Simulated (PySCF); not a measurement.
# BH₆NOSi: core binding energies at several levels of theory, part 2 of 3

PySCF 2.14.0. Atoms count from 0. Earlier steps stand in the parts before.

## (6) Core holes by ΔSCF: PBE, X2C

The job: settings as JSON, then the geometry in Å.

```
{"job": {"kind": "xps", "xc": "PBE"}, "charge": 0, "multiplicity": 1}
N     -1.716258    -0.082111    -0.031895
B     -0.719461    -1.060116     0.087044
O      0.595184    -0.756711     0.332124
Si     1.562271     0.575909     0.525898
H     -2.679811    -0.327954    -0.207819
H     -1.554600     0.912716     0.058388
H     -1.022632    -2.227234    -0.029285
H      2.394124     0.772146    -0.696283
H      2.445802     0.358463     1.705009
H      0.744654     1.811591     0.753249
```

Method: delta-SCF UKS PBE, pcX-2 on the ionised atom, pcseg-1 elsewhere, spin-free X2C.

Log:

```text
ground state, core basis on atom 0 (N), 121 functions
  cycle   1  E = -448.18922837  |g| = 8.01e-01
  cycle   2  E = -447.61966321  |g| = 1.83e+00
  cycle   3  E = -448.30791941  |g| = 2.32e-01
  cycle   4  E = -448.31618822  |g| = 1.26e-01
  cycle   5  E = -448.31933955  |g| = 2.09e-02
  cycle   6  E = -448.31944921  |g| = 5.80e-03
  cycle   7  E = -448.31946042  |g| = 8.15e-04
  cycle   8  E = -448.31946048  |g| = 1.44e-04
  E(ground) = -448.31923245 Eh
hole in N 1s of atom 0
  cycle   1  E = -432.77467646  |g| = 1.88e+00
  cycle   2  E = -431.84200287  |g| = 2.28e+00
  cycle   3  E = -433.35902268  |g| = 5.11e-01
  cycle   4  E = -433.32575724  |g| = 5.85e-01
  cycle   5  E = -433.45897417  |g| = 6.11e-02
  cycle   6  E = -433.46040399  |g| = 9.52e-03
  cycle   7  E = -433.46044593  |g| = 3.68e-03
  cycle   8  E = -433.46045259  |g| = 4.94e-04
  E(ion) = -433.46020901 Eh   <S^2> = 0.7579   hole on atom = 1.000   binding energy = 404.335 eV
ground state, core basis on atom 1 (B), 121 functions
  cycle   1  E = -448.30541435  |g| = 5.74e-02
  cycle   2  E = -448.30536359  |g| = 2.19e-02
  cycle   3  E = -448.30531041  |g| = 2.68e-02
  cycle   4  E = -448.30547792  |g| = 6.87e-03
  cycle   5  E = -448.30548659  |g| = 1.06e-03
  cycle   6  E = -448.30548717  |g| = 3.24e-04
  E(ground) = -448.30547926 Eh
hole in B 1s of atom 1
  cycle   1  E = -440.70822471  |g| = 1.18e+00
  cycle   2  E = -438.65101976  |g| = 1.99e+00
  cycle   3  E = -440.97558771  |g| = 4.47e-01
  cycle   4  E = -441.04121272  |g| = 3.93e-01
  cycle   5  E = -441.09419141  |g| = 2.07e-01
  cycle   6  E = -441.11104040  |g| = 7.69e-02
  cycle   7  E = -441.11316554  |g| = 1.66e-02
  cycle   8  E = -441.11329082  |g| = 2.82e-03
  cycle   9  E = -441.11329724  |g| = 9.24e-04
  cycle  10  E = -441.11329904  |g| = 2.61e-04
  E(ion) = -441.11327028 Eh   <S^2> = 0.7692   hole on atom = 1.000   binding energy = 195.710 eV
ground state, core basis on atom 2 (O), 121 functions
  cycle   1  E = -448.33821165  |g| = 1.17e-01
  cycle   2  E = -448.33701113  |g| = 8.99e-02
  cycle   3  E = -448.33695290  |g| = 9.40e-02
  cycle   4  E = -448.33854096  |g| = 8.20e-03
  cycle   5  E = -448.33855922  |g| = 1.76e-03
  cycle   6  E = -448.33855998  |g| = 5.17e-04
  cycle   7  E = -448.33856054  |g| = 9.16e-05
  E(ground) = -448.33868987 Eh
hole in O 1s of atom 2
  cycle   1  E = -427.77718256  |g| = 2.26e+00
  cycle   2  E = -426.96131495  |g| = 2.47e+00
  cycle   3  E = -428.47850660  |g| = 5.53e-01
  cycle   4  E = -428.45848805  |g| = 5.45e-01
  cycle   5  E = -428.60095439  |g| = 7.62e-02
  cycle   6  E = -428.60346182  |g| = 1.20e-02
  cycle   7  E = -428.60352775  |g| = 3.37e-03
  cycle   8  E = -428.60353326  |g| = 5.59e-04
  cycle   9  E = -428.60353400  |g| = 1.31e-04
  E(ion) = -428.60347445 Eh   <S^2> = 0.7562   hole on atom = 1.000   binding energy = 537.023 eV
ground state, core basis on atom 3 (Si), 132 functions
  cycle   1  E = -448.37948377  |g| = 2.77e-01
  cycle   2  E = -448.37630040  |g| = 1.56e-01
  cycle   3  E = -448.37272684  |g| = 2.03e-01
  cycle   4  E = -448.38047239  |g| = 2.28e-02
  cycle   5  E = -448.38056424  |g| = 6.75e-03
  cycle   6  E = -448.38057287  |g| = 1.01e-03
  cycle   7  E = -448.38057414  |g| = 2.15e-04
  E(ground) = -448.38043537 Eh
hole in Si 1s of atom 3
  cycle   1  E = -379.53509169  |g| = 4.41e+00
  cycle   2  E = -377.80205329  |g| = 2.67e+00
  cycle   3  E = -374.01683948  |g| = 2.98e+00
  cycle   4  E = -380.39166188  |g| = 6.56e-01
  cycle   5  E = -380.43770010  |g| = 6.59e-01
  cycle   6  E = -380.59672817  |g| = 1.41e-01
  cycle   7  E = -380.60808523  |g| = 3.72e-02
  cycle   8  E = -380.60887229  |g| = 1.07e-02
  cycle   9  E = -380.60893793  |g| = 1.33e-03
  cycle  10  E = -380.60893836  |g| = 2.87e-04
  E(ion) = -380.60883024 Eh   <S^2> = 0.7514   hole on atom = 1.000   binding energy = 1844.159 eV
hole in Si 2p of atom 3
  cycle   1  E = -444.12322446  |g| = 1.23e+00
  cycle   2  E = -442.28546611  |g| = 1.70e+00
  cycle   3  E = -443.92879487  |g| = 1.01e+00
  cycle   4  E = -444.38858121  |g| = 2.81e-01
  cycle   5  E = -444.40918322  |g| = 2.89e-01
  cycle   6  E = -444.44097976  |g| = 5.01e-02
  cycle   7  E = -444.44206239  |g| = 1.59e-02
  cycle   8  E = -444.44217738  |g| = 4.85e-03
  cycle   9  E = -444.44218976  |g| = 5.32e-04
  cycle  10  E = -444.44219007  |g| = 1.37e-04
  E(ion) = -444.44206536 Eh   <S^2> = 0.7516   hole on atom = 1.002   binding energy = 107.169 eV
  2p3/2 = 106.918 eV   2p1/2 = 107.543 eV
```

It took 13 s on 1 thread of Arm Neoverse V1, shared host; peak memory 0.45 GiB.

Binding energies by hole, beside the orbital energy of the ground state; the difference holds orbital relaxation and, for a density functional, its self-interaction error:

```
       hole  stands for                environment  ΔSCF (eV; 2p as the shell's mean)  −ε (eV)   ⟨S²⟩
  N1s on N0          N0  nitrogen bonded to B, 2 H                             404.33    380.6  0.758
  B1s on B1          B1    boron bonded to N, O, H                             195.71    177.4  0.769
  O1s on O2          O2     oxygen bonded to B, Si                             537.02    510.5  0.756
Si1s on Si3         Si3   silicon bonded to O, 3 H                            1844.16   1784.1  0.751
Si2p on Si3         Si3   silicon bonded to O, 3 H                             107.13     94.6  0.752
```

With the spin-orbit splitting: Si3 2p3/2 106.92, 2p1/2 107.54 eV. The table gives each 2p level as the mean over the whole 2p shell (two parts 2p3/2, one part 2p1/2), which differs a little from the single hole in the log.

## (7) Core holes by ΔSCF: HF, X2C

Same as in step 6 but for these lines:

```diff
@@ -1,2 +1,2 @@
-{"job": {"kind": "xps", "xc": "PBE"}, "charge": 0, "multiplicity": 1}
+{"job": {"kind": "xps", "xc": "HF"}, "charge": 0, "multiplicity": 1}
 N     -1.716258    -0.082111    -0.031895
```

With the program's defaults for keys left out, this is: delta-SCF UKS HF, pcX-2 on the ionised atom, pcseg-1 elsewhere, spin-free X2C.

Log:

```text
ground state, core basis on atom 0 (N), 121 functions
  cycle   1  E = -447.08165762  |g| = 5.29e-01
  cycle   2  E = -447.13941582  |g| = 2.93e-01
  cycle   3  E = -447.15589701  |g| = 6.47e-02
  cycle   4  E = -447.15710766  |g| = 1.01e-02
  cycle   5  E = -447.15714041  |g| = 3.57e-03
  cycle   6  E = -447.15714374  |g| = 6.57e-04
  cycle   7  E = -447.15714396  |g| = 1.49e-04
  E(ground) = -447.15714396 Eh
hole in N 1s of atom 0
  cycle   1  E = -431.59918713  |g| = 1.84e+00
  cycle   2  E = -432.03862016  |g| = 9.62e-01
  cycle   3  E = -432.27541795  |g| = 1.02e-01
  cycle   4  E = -432.27899097  |g| = 2.79e-02
  cycle   5  E = -432.27944616  |g| = 1.56e-02
  cycle   6  E = -432.27973825  |g| = 5.92e-03
  cycle   7  E = -432.27979602  |g| = 1.70e-03
  cycle   8  E = -432.27980065  |g| = 4.22e-04
  E(ion) = -432.27980065 Eh   <S^2> = 0.7736   hole on atom = 1.000   binding energy = 404.833 eV
ground state, core basis on atom 1 (B), 121 functions
  cycle   1  E = -447.14352514  |g| = 2.83e-02
  cycle   2  E = -447.14364420  |g| = 5.94e-03
  cycle   3  E = -447.14365139  |g| = 2.77e-03
  cycle   4  E = -447.14365306  |g| = 3.79e-04
  E(ground) = -447.14365306 Eh
hole in B 1s of atom 1
  cycle   1  E = -439.52099293  |g| = 1.15e+00
  cycle   2  E = -439.81100285  |g| = 4.67e-01
  cycle   3  E = -439.89428026  |g| = 1.27e-01
  cycle   4  E = -439.90074461  |g| = 3.02e-02
  cycle   5  E = -439.90134408  |g| = 1.32e-02
  cycle   6  E = -439.90170066  |g| = 8.78e-03
  cycle   7  E = -439.90199874  |g| = 6.04e-03
  cycle   8  E = -439.90212743  |g| = 4.55e-03
  cycle   9  E = -439.90226743  |g| = 3.42e-03
  cycle  10  E = -439.90238489  |g| = 1.86e-03
  cycle  11  E = -439.90241903  |g| = 8.65e-04
  cycle  12  E = -439.90242362  |g| = 3.00e-04
  E(ion) = -439.90242362 Eh   <S^2> = 0.8215   hole on atom = 1.000   binding energy = 197.044 eV
ground state, core basis on atom 2 (O), 121 functions
  cycle   1  E = -447.18171969  |g| = 3.85e-02
  cycle   2  E = -447.18186839  |g| = 8.84e-03
  cycle   3  E = -447.18187920  |g| = 5.32e-03
  cycle   4  E = -447.18188373  |g| = 4.34e-04
  E(ground) = -447.18188373 Eh
hole in O 1s of atom 2
  cycle   1  E = -426.62102315  |g| = 2.21e+00
  cycle   2  E = -427.15867131  |g| = 1.14e+00
  cycle   3  E = -427.43375723  |g| = 9.95e-02
  cycle   4  E = -427.43651290  |g| = 2.24e-02
  cycle   5  E = -427.43681244  |g| = 1.23e-02
  cycle   6  E = -427.43694314  |g| = 4.05e-03
  cycle   7  E = -427.43696033  |g| = 8.91e-04
  cycle   8  E = -427.43696120  |g| = 2.84e-04
  E(ion) = -427.43696120 Eh   <S^2> = 0.7668   hole on atom = 1.000   binding energy = 537.287 eV
ground state, core basis on atom 3 (Si), 132 functions
  cycle   1  E = -447.22018932  |g| = 8.56e-02
  cycle   2  E = -447.22059940  |g| = 3.23e-02
  cycle   3  E = -447.22075624  |g| = 1.14e-02
  cycle   4  E = -447.22078083  |g| = 8.90e-04
  cycle   5  E = -447.22078119  |g| = 3.20e-04
  E(ground) = -447.22078119 Eh
hole in Si 1s of atom 3
  cycle   1  E = -378.25363995  |g| = 4.31e+00
  cycle   2  E = -379.19787148  |g| = 9.89e-01
  cycle   3  E = -379.28479201  |g| = 9.20e-02
  cycle   4  E = -379.28672703  |g| = 3.79e-02
  cycle   5  E = -379.28727009  |g| = 7.33e-03
  cycle   6  E = -379.28731132  |g| = 2.96e-03
  cycle   7  E = -379.28732559  |g| = 1.58e-03
  cycle   8  E = -379.28733196  |g| = 6.88e-04
  cycle   9  E = -379.28733303  |g| = 3.01e-04
  E(ion) = -379.28733303 Eh   <S^2> = 0.7543   hole on atom = 1.000   binding energy = 1848.563 eV
hole in Si 2p of atom 3
  cycle   1  E = -442.96906364  |g| = 1.20e+00
  cycle   2  E = -443.25108234  |g| = 3.78e-01
  cycle   3  E = -443.27392162  |g| = 3.84e-02
  cycle   4  E = -443.27442405  |g| = 2.05e-02
  cycle   5  E = -443.27462052  |g| = 6.23e-03
  cycle   6  E = -443.27466769  |g| = 3.20e-03
  cycle   7  E = -443.27468827  |g| = 1.37e-03
  cycle   8  E = -443.27469250  |g| = 5.25e-04
  cycle   9  E = -443.27469293  |g| = 2.27e-04
  E(ion) = -443.27469293 Eh   <S^2> = 0.7570   hole on atom = 1.002   binding energy = 107.379 eV
  2p3/2 = 107.170 eV   2p1/2 = 107.765 eV
```

Run time: 11 s. Hardware: 1 thread of Arm Neoverse V1, shared host; peak memory 0.45 GiB.

Binding energies by hole, beside the orbital energy of the ground state; the difference holds orbital relaxation and, for a density functional, its self-interaction error:

```
       hole  stands for                environment  ΔSCF (eV; 2p as the shell's mean)  −ε (eV)   ⟨S²⟩
  N1s on N0          N0  nitrogen bonded to B, 2 H                             404.83    423.4  0.774
  B1s on B1          B1    boron bonded to N, O, H                             197.04    207.4  0.821
  O1s on O2          O2     oxygen bonded to B, Si                             537.29    559.5  0.767
Si1s on Si3         Si3   silicon bonded to O, 3 H                            1848.56   1876.7  0.754
Si2p on Si3         Si3   silicon bonded to O, 3 H                             107.37    115.7  0.757
```

With the spin-orbit splitting: Si3 2p3/2 107.17, 2p1/2 107.76 eV. The table gives each 2p level as the mean over the whole 2p shell (two parts 2p3/2, one part 2p1/2), which differs a little from the single hole in the log.

## (8) Core holes by ΔSCF: SCAN, X2C

Same as in step 7 but for these lines:

```diff
@@ -1,2 +1,2 @@
-{"job": {"kind": "xps", "xc": "HF"}, "charge": 0, "multiplicity": 1}
+{"job": {"kind": "xps", "basis": "pcX-1"}, "charge": 0, "multiplicity": 1}
 N     -1.716258    -0.082111    -0.031895
```

Level: delta-SCF UKS SCAN, pcX-1 on the ionised atom, pcseg-1 elsewhere, spin-free X2C.

Log:

```text
ground state, core basis on atom 0 (N), 100 functions
  cycle   1  E = -448.45471073  |g| = 7.40e-01
  cycle   2  E = -448.15547129  |g| = 1.43e+00
  cycle   3  E = -448.55652668  |g| = 1.79e-01
  cycle   4  E = -448.56196197  |g| = 7.62e-02
  cycle   5  E = -448.56313619  |g| = 1.34e-02
  cycle   6  E = -448.56317765  |g| = 3.88e-03
  cycle   7  E = -448.56318344  |g| = 7.08e-04
  cycle   8  E = -448.56318224  |g| = 9.84e-05
  E(ground) = -448.59995328 Eh
hole in N 1s of atom 0
  cycle   1  E = -432.99064368  |g| = 1.85e+00
  cycle   2  E = -432.51251366  |g| = 1.94e+00
  cycle   3  E = -433.60506419  |g| = 4.37e-01
  cycle   4  E = -433.61158641  |g| = 3.95e-01
  cycle   5  E = -433.67154861  |g| = 3.77e-02
  cycle   6  E = -433.67211540  |g| = 5.18e-03
  cycle   7  E = -433.67213051  |g| = 2.17e-03
  cycle   8  E = -433.67213465  |g| = 7.41e-04
  cycle   9  E = -433.67213551  |g| = 2.14e-04
  E(ion) = -433.70811550 Eh   <S^2> = 0.7630   hole on atom = 1.000   binding energy = 405.228 eV
ground state, core basis on atom 1 (B), 100 functions
  cycle   1  E = -448.56309097  |g| = 3.56e-02
  cycle   2  E = -448.56272887  |g| = 5.03e-02
  cycle   3  E = -448.56328167  |g| = 9.45e-03
  cycle   4  E = -448.56329649  |g| = 5.29e-03
  cycle   5  E = -448.56329915  |g| = 7.46e-04
  cycle   6  E = -448.56330087  |g| = 1.95e-04
  E(ground) = -448.60324486 Eh
hole in B 1s of atom 1
  cycle   1  E = -440.94501822  |g| = 1.16e+00
  cycle   2  E = -439.31388768  |g| = 1.79e+00
  cycle   3  E = -441.22054437  |g| = 4.05e-01
  cycle   4  E = -441.29412293  |g| = 2.90e-01
  cycle   5  E = -441.32150410  |g| = 1.70e-01
  cycle   6  E = -441.33413494  |g| = 4.34e-02
  cycle   7  E = -441.33483364  |g| = 1.59e-02
  cycle   8  E = -441.33500879  |g| = 6.68e-03
  cycle   9  E = -441.33508062  |g| = 3.69e-03
  cycle  10  E = -441.33511468  |g| = 1.45e-03
  cycle  11  E = -441.33512038  |g| = 5.18e-04
  cycle  12  E = -441.33511970  |g| = 1.11e-04
  E(ion) = -441.37582159 Eh   <S^2> = 0.7954   hole on atom = 1.000   binding energy = 196.668 eV
ground state, core basis on atom 2 (O), 100 functions
  cycle   1  E = -448.56601826  |g| = 3.07e-02
  cycle   2  E = -448.56578284  |g| = 4.33e-02
  cycle   3  E = -448.56610182  |g| = 9.55e-03
  cycle   4  E = -448.56611411  |g| = 3.51e-03
  cycle   5  E = -448.56611661  |g| = 5.45e-04
  cycle   6  E = -448.56611525  |g| = 8.54e-05
  E(ground) = -448.60208601 Eh
hole in O 1s of atom 2
  cycle   1  E = -427.97344404  |g| = 2.22e+00
  cycle   2  E = -427.51665251  |g| = 2.16e+00
  cycle   3  E = -428.70441624  |g| = 4.70e-01
  cycle   4  E = -428.72389819  |g| = 3.56e-01
  cycle   5  E = -428.78620789  |g| = 4.80e-02
  cycle   6  E = -428.78723142  |g| = 7.45e-03
  cycle   7  E = -428.78725387  |g| = 2.74e-03
  cycle   8  E = -428.78725876  |g| = 7.72e-04
  cycle   9  E = -428.78725906  |g| = 1.91e-04
  E(ion) = -428.82472451 Eh   <S^2> = 0.7610   hole on atom = 1.000   binding energy = 538.169 eV
ground state, core basis on atom 3 (Si), 112 functions
  cycle   1  E = -448.66179653  |g| = 1.85e-01
  cycle   2  E = -448.66152663  |g| = 6.22e-02
  cycle   3  E = -448.66087708  |g| = 8.01e-02
  cycle   4  E = -448.66205555  |g| = 1.14e-02
  cycle   5  E = -448.66207792  |g| = 2.56e-03
  cycle   6  E = -448.66207922  |g| = 2.69e-04
  E(ground) = -448.65897946 Eh
hole in Si 1s of atom 3
  cycle   1  E = -379.70859446  |g| = 4.35e+00
  cycle   2  E = -378.37990754  |g| = 2.36e+00
  cycle   3  E = -378.29099130  |g| = 2.17e+00
  cycle   4  E = -380.57401571  |g| = 5.94e-01
  cycle   5  E = -380.65017483  |g| = 5.14e-01
  cycle   6  E = -380.74900553  |g| = 7.40e-02
  cycle   7  E = -380.75158773  |g| = 3.64e-02
  cycle   8  E = -380.75224632  |g| = 1.39e-02
  cycle   9  E = -380.75233724  |g| = 2.43e-03
  cycle  10  E = -380.75234080  |g| = 3.57e-04
  E(ion) = -380.75853231 Eh   <S^2> = 0.7522   hole on atom = 1.000   binding energy = 1847.665 eV
hole in Si 2p of atom 3
  cycle   1  E = -444.36653735  |g| = 1.22e+00
  cycle   2  E = -444.20791573  |g| = 1.09e+00
  cycle   3  E = -444.63365446  |g| = 2.73e-01
  cycle   4  E = -444.66950115  |g| = 1.35e-01
  cycle   5  E = -444.67493944  |g| = 6.73e-02
  cycle   6  E = -444.67673108  |g| = 1.53e-02
  cycle   7  E = -444.67682114  |g| = 5.72e-03
  cycle   8  E = -444.67683705  |g| = 1.64e-03
  cycle   9  E = -444.67683657  |g| = 2.45e-04
  E(ion) = -444.68536413 Eh   <S^2> = 0.7513   hole on atom = 1.003   binding energy = 108.128 eV
  2p3/2 = 107.873 eV   2p1/2 = 108.496 eV
```

It took 16 s on 1 thread of Arm Neoverse V1, shared host; peak memory 0.45 GiB.

Binding energies by hole, beside the orbital energy of the ground state; the difference holds orbital relaxation and, for a density functional, its self-interaction error:

```
       hole  stands for                environment  ΔSCF (eV; 2p as the shell's mean)  −ε (eV)   ⟨S²⟩
  N1s on N0          N0  nitrogen bonded to B, 2 H                             405.23    385.6  0.763
  B1s on B1          B1    boron bonded to N, O, H                             196.67    180.4  0.795
  O1s on O2          O2     oxygen bonded to B, Si                             538.17    516.3  0.761
Si1s on Si3         Si3   silicon bonded to O, 3 H                            1847.67   1794.1  0.752
Si2p on Si3         Si3   silicon bonded to O, 3 H                             108.08     96.9  0.751
```

With the spin-orbit splitting: Si3 2p3/2 107.87, 2p1/2 108.50 eV. The table gives each 2p level as the mean over the whole 2p shell (two parts 2p3/2, one part 2p1/2), which differs a little from the single hole in the log.

[end of part 2 of 3]
